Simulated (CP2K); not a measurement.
**C4H5F3OS (s-ethyl trifluorothioacetate), run twice**

Wanted: energy and gradient of C4H5F3OS (s-ethyl trifluorothioacetate), PM3.

The calculation is run with CP2K 2026.2.

2 further runs of the same task are left out: 2 set aside as unsound or not needed.

## Step 1: The system as given

The species is C4H5F3OS (14 atoms), meant as a singlet with charge 0. As SMILES, `CCSC(=O)C(F)(F)F`. Geometry: relaxed at GFN2-xTB. This is one conformer, not always the lowest.

Bond lengths: C1–C2 1.515 Å, C2–S3 1.830 Å, S3–C4 1.735 Å, C4–O5 1.200 Å, C4–C6 1.544 Å, C6–F7 1.337 Å, C6–F8 1.333 Å, C6–F9 1.340 Å, C1–H10 1.087 Å, C1–H11 1.087 Å, C1–H12 1.087 Å, C2–H13 1.089 Å, C2–H14 1.089 Å. Some angles: C1–C2–S3 111.6°, C2–S3–C4 99.1°, S3–C4–O5 125.5°, S3–C4–C6 112.1°, O5–C4–C6 122.4°, C4–C6–F7 112.5°, C4–C6–F8 111.6°, C4–C6–F9 110.6°, F7–C6–F8 107.4°, F7–C6–F9 107.1°.

## Step 2: First attempt

molecule.xyz

```xyz
14

C      1.370980     0.052730    -1.754740
C      0.440510     1.087640    -1.155670
S      0.333580     0.925780     0.664010
C     -0.822280    -0.364880     0.758210
O     -1.342110    -0.904410    -0.179110
C     -1.162100    -0.733510     2.218020
F     -0.184730    -0.404550     3.069350
F     -1.386550    -2.040550     2.353590
F     -2.266830    -0.091260     2.620700
H      2.362690     0.123700    -1.315160
H      1.451680     0.219080    -2.826350
H      0.981790    -0.949010    -1.591390
H      0.798340     2.101260    -1.327050
H     -0.574970     0.977990    -1.534410
```

calc.inp

```
&GLOBAL
 PROJECT_NAME calc
 RUN_TYPE ENERGY_FORCE
 PRINT_LEVEL MEDIUM
&END GLOBAL

&FORCE_EVAL
 METHOD QS
 &DFT
  CHARGE 6
  # Quickstep
  &QS
   METHOD PM3
   EPS_DEFAULT 1.0E-10
   &SE
    &COULOMB
     CUTOFF [angstrom] 50
     RC_RANGE [angstrom] 0
    &END COULOMB
    &EXCHANGE
     CUTOFF [angstrom] 50
     RC_RANGE [angstrom] 0
    &END EXCHANGE
   &END SE
  &END QS
  &POISSON
   PERIODIC NONE
   POISSON_SOLVER ANALYTIC
  &END POISSON
  # self-consistent field
  &SCF
   SCF_GUESS ATOMIC
   EPS_SCF 1.0E-06
   MAX_SCF 94
   &DIAGONALIZATION
    ALGORITHM STANDARD
   &END DIAGONALIZATION
   &MIXING
    METHOD DIRECT_P_MIXING
    ALPHA 0.4
   &END MIXING
  &END SCF
  # extra output
  &PRINT
   &MOMENTS
    PERIODIC F
    REFERENCE COM
    MAX_MOMENT 1
   &END MOMENTS
   &MO ON
    ENERGIES T
    OCCUPATION_NUMBERS T
    NDIGITS 6
    &EACH
     QS_SCF 0
    &END EACH
    ADD_LAST NUMERIC
   &END MO
   &HIRSHFELD OFF
   &END HIRSHFELD
  &END PRINT
 &END DFT
 # atoms, cell and kinds
 &SUBSYS
  # box in angstrom
  &CELL
   ABC 12.6 12.1 13.9
   PERIODIC NONE
  &END CELL
  &TOPOLOGY
   COORD_FILE_NAME molecule.xyz
   COORD_FILE_FORMAT XYZ
   &CENTER_COORDINATES
   &END CENTER_COORDINATES
  &END TOPOLOGY
 &END SUBSYS
 # extra output
 &PRINT
  &FORCES ON
  &END FORCES
 &END PRINT
&END FORCE_EVAL
```

The run is started by

```bash
$ OMP_NUM_THREADS=1 cp2k.psmp -i calc.inp > calc.out 2>&1
```

What it wrote:

```text
CP2K| version string:                                       CP2K version 2026.2
[...]
 GLOBAL| Method name                                                        CP2K
[...]
 GLOBAL| Run type                                                   ENERGY_FORCE
[...]
                             - Atoms:                                         14
[...]
                             - Spherical basis functions:                     41
[...]
 Number of electrons:                                                         48
[...]
     1 P_Mix/Diag. 0.40E+00    0.0     0.86938318       -70.1560014016 -7.02E+01
[...]
    72 DIIS/Diag.  0.22E-06    0.0     0.00000097       -81.0717632757 -2.64E-12
  *** SCF run converged in    72 steps ***
  Core-core repulsion energy [eV]:                           6277.47362616956707
  Core Hamiltonian energy [eV]:                             -3585.89729630708416
  Two-electron integral energy [eV]:                        -9795.30240056986440
  Electronic energy [eV]:                                   -8483.54849659201682
  Total energy [eV]:                                        -2206.07487042244929
  Atomic reference energy [eV]:                              2344.49201501138714
  Heat of formation [kcal/mol]:                              3191.97543644770485
[...]
 SE_DIPOLE| Moment [Debye]        -17.11525827     -10.34711110      26.61222981
 SE_DIPOLE| Derivative [a.u.]       0.00000000       0.00000000       0.00000000
 ENERGY| Total FORCE_EVAL ( QS ) energy [hartree]            -81.071763275683423
 FORCES| Atomic forces [hartree/bohr]
 FORCES|   Atom     x               y               z               |f|
 FORCES|      1 -1.60533249E-01  4.66255441E-03  8.25893435E-02   1.80592533E-01
 FORCES|      2  9.29563004E-02 -6.92109700E-02  4.79756273E-02   1.25430032E-01
 FORCES|      3  3.95301331E-02  9.25120110E-02  5.01705534E-05   1.00603708E-01
 FORCES|      4 -4.56446340E-02 -3.29417154E-02 -1.34537546E-01   1.45838749E-01
 FORCES|      5 -9.95368148E-03 -8.76544905E-03  4.55816514E-02   4.74720530E-02
 FORCES|      6 -5.73239883E-02 -6.07785548E-02  1.90513266E-01   2.08027346E-01
 FORCES|      7  1.68570618E-02  4.02333384E-03 -3.61898471E-03   1.77043723E-02
 FORCES|      8  7.15763094E-04 -1.85960161E-02 -1.25195882E-02   2.24290932E-02
 FORCES|      9 -1.65429403E-02  1.19032344E-02 -1.29028249E-02   2.41213340E-02
 FORCES|     10  1.14545784E-01  6.81082759E-03 -3.85323796E-02   1.21044902E-01
 FORCES|     11  6.62797284E-02  2.84479481E-02 -1.09033567E-01   1.30731048E-01
 FORCES|     12  3.59058098E-03 -2.72545650E-02  7.22613835E-03   2.84239452E-02
 FORCES|     13  1.15798133E-02  5.81112984E-02 -1.89429792E-02   6.22081308E-02
[...]
```

Wall time 0.61 s (1 thread of Arm Neoverse N1, shared host); peak memory 0.14 GiB.

## Step 3: Reading the log

The run finished; that doesn't make the result usable.

Cause: the charge typed isn't that of the species meant. To mend it: charge 0 in place of 6.

## Step 4: The mended input

molecule.xyz is that of step 2.

mol.inp

```
&GLOBAL
  PROJECT_NAME mol
  RUN_TYPE ENERGY_FORCE
  PRINT_LEVEL MEDIUM
&END GLOBAL
&FORCE_EVAL
  METHOD QS
  &DFT
    CHARGE 0
    MULTIPLICITY 1
    ! Quickstep
    &QS
      METHOD PM3
      EPS_DEFAULT 1.0E-10
      &SE
        &COULOMB
          CUTOFF [angstrom] 50
          RC_RANGE [angstrom] 0
        &END COULOMB
        &EXCHANGE
          CUTOFF [angstrom] 50
          RC_RANGE [angstrom] 0
        &END EXCHANGE
      &END SE
    &END QS
    ! isolated system
    &POISSON
      PERIODIC NONE
      POISSON_SOLVER ANALYTIC
    &END POISSON
    ! SCF settings
    &SCF
      SCF_GUESS ATOMIC
      EPS_SCF 1.0E-06
      MAX_SCF 100
      &DIAGONALIZATION
        ALGORITHM STANDARD
      &END DIAGONALIZATION
      &MIXING
        METHOD DIRECT_P_MIXING
        ALPHA 0.4
      &END MIXING
    &END SCF
    ! extra output
    &PRINT
      &MOMENTS
        PERIODIC F
        REFERENCE COM
        MAX_MOMENT 1
      &END MOMENTS
      &MO ON
        ENERGIES T
        OCCUPATION_NUMBERS T
        NDIGITS 6
        &EACH
          QS_SCF 0
        &END EACH
        ADD_LAST NUMERIC
      &END MO
      &HIRSHFELD OFF
      &END HIRSHFELD
    &END PRINT
  &END DFT
  &SUBSYS
    ! vacuum box
    &CELL
      ABC [angstrom] 12.6 12.1 13.9
      PERIODIC NONE
    &END CELL
    &TOPOLOGY
      COORD_FILE_NAME molecule.xyz
      COORD_FILE_FORMAT XYZ
      &CENTER_COORDINATES
      &END CENTER_COORDINATES
    &END TOPOLOGY
  &END SUBSYS
  &PRINT
    &FORCES ON
    &END FORCES
  &END PRINT
&END FORCE_EVAL
```

The run is started by

```bash
$ OMP_NUM_THREADS=1 cp2k.psmp -i mol.inp -o mol.out
```

What it wrote:

```text
CP2K| version string:                                       CP2K version 2026.2
[...]
 GLOBAL| Method name                                                        CP2K
[...]
 GLOBAL| Run type                                                   ENERGY_FORCE
[...]
                             - Atoms:                                         14
[...]
                             - Spherical basis functions:                     41
[...]
 Number of electrons:                                                         54
[...]
     1 P_Mix/Diag. 0.40E+00    0.0     0.83031729       -76.1115210553 -7.61E+01
[...]
    19 DIIS/Diag.  0.19E-06    0.0     0.00000058       -86.4441222045 -4.72E-12
  *** SCF run converged in    19 steps ***
  Core-core repulsion energy [eV]:                           6277.47362616956707
  Core Hamiltonian energy [eV]:                             -3898.05682066328518
  Two-electron integral energy [eV]:                        -9463.36199391134323
  Electronic energy [eV]:                                   -8629.73781761895771
  Total energy [eV]:                                        -2352.26419144938973
  Atomic reference energy [eV]:                              2344.49201501138714
  Heat of formation [kcal/mol]:                              -179.23066070692789
[...]
 SE_DIPOLE| Moment [Debye]         -1.25422595      -1.12825840       2.26793840
 SE_DIPOLE| Derivative [a.u.]       0.00000000       0.00000000       0.00000000
 ENERGY| Total FORCE_EVAL ( QS ) energy [hartree]            -86.444122204488650
 FORCES| Atomic forces [hartree/bohr]
 FORCES|   Atom     x               y               z               |f|
 FORCES|      1 -8.81583673E-03  1.22755234E-02  2.16832882E-03   1.52679108E-02
 FORCES|      2  1.27689912E-02 -9.19136953E-03  1.00542075E-02   1.86712479E-02
 FORCES|      3  1.96482510E-02  2.32834827E-02 -9.58239024E-03   3.19373846E-02
 FORCES|      4  9.17888136E-03  1.07324700E-02 -6.62810962E-03   1.56003081E-02
 FORCES|      5 -2.01761413E-02 -2.21811165E-02 -1.05531193E-02   3.17875280E-02
 FORCES|      6 -3.32916882E-03  2.97061560E-03 -1.06486159E-02   1.15456027E-02
 FORCES|      7  4.97533905E-03 -4.33252467E-03  2.28775774E-02   2.38098365E-02
 FORCES|      8 -4.85924351E-03 -1.90399124E-02  1.16222320E-02   2.28299538E-02
 FORCES|      9 -1.23710296E-02  1.63107330E-03  1.23086585E-02   1.75272886E-02
 FORCES|     10  7.16349378E-03 -1.11923577E-03  1.46732362E-03   7.39738943E-03
 FORCES|     11  1.92047796E-03 -4.47782869E-04 -7.13572978E-03   7.40320097E-03
 FORCES|     12 -3.25966666E-04 -7.86590199E-03 -3.33641011E-04   7.87971984E-03
 FORCES|     13  1.86467792E-03  9.58109473E-03 -4.67932565E-03   1.08245318E-02
[...]
```

Run time: 0.49 s. Hardware: 1 thread of Arm Neoverse N1, shared host; peak memory 0.14 GiB.

## Step 5: Outcome

Level: PM3.

```
                                 quantity            value
                             total energy     -86.44412 Eh
                            dipole moment           2.83 D
                              HOMO energy        -10.35 eV
heat of formation at this unrelaxed shape  -179.2 kcal/mol
                 largest force on an atom       1.642 eV/Å
```

In words: The largest force is 1.64 eV/Å: the shape isn't a stationary point for this species at this level.
